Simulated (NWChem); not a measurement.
Species: C₂H₂ClF; SMILES C=C(F)Cl

All runs: NWChem. Pople sets run with spherical d functions. The geometry was optimised at PBE0/def2-SVP. Vertical excitations in the gas phase; the lowest state need not have the same character in each row.

| level | lowest excitation, singlet (eV) | oscillator strength of that lowest state | lowest state with f > 0.02, singlet (eV) | orbital gap (eV) |
|---|---|---|---|---|
| PBE/6-31+G*, full TDDFT | 6.03 | 0.003 | 6.56 | 5.25 |
| B3LYP/6-31+G*, full TDDFT | 6.35 | 0.003 | 6.80 | 6.95 |
| LRC-wPBEh/6-31+G*, full TDDFT | 6.76 | 0.003 | 7.03 | 10.94 |
| BHandHLYP/6-31+G*, full TDDFT | 6.85 | 0.003 | 7.14 | 9.47 |
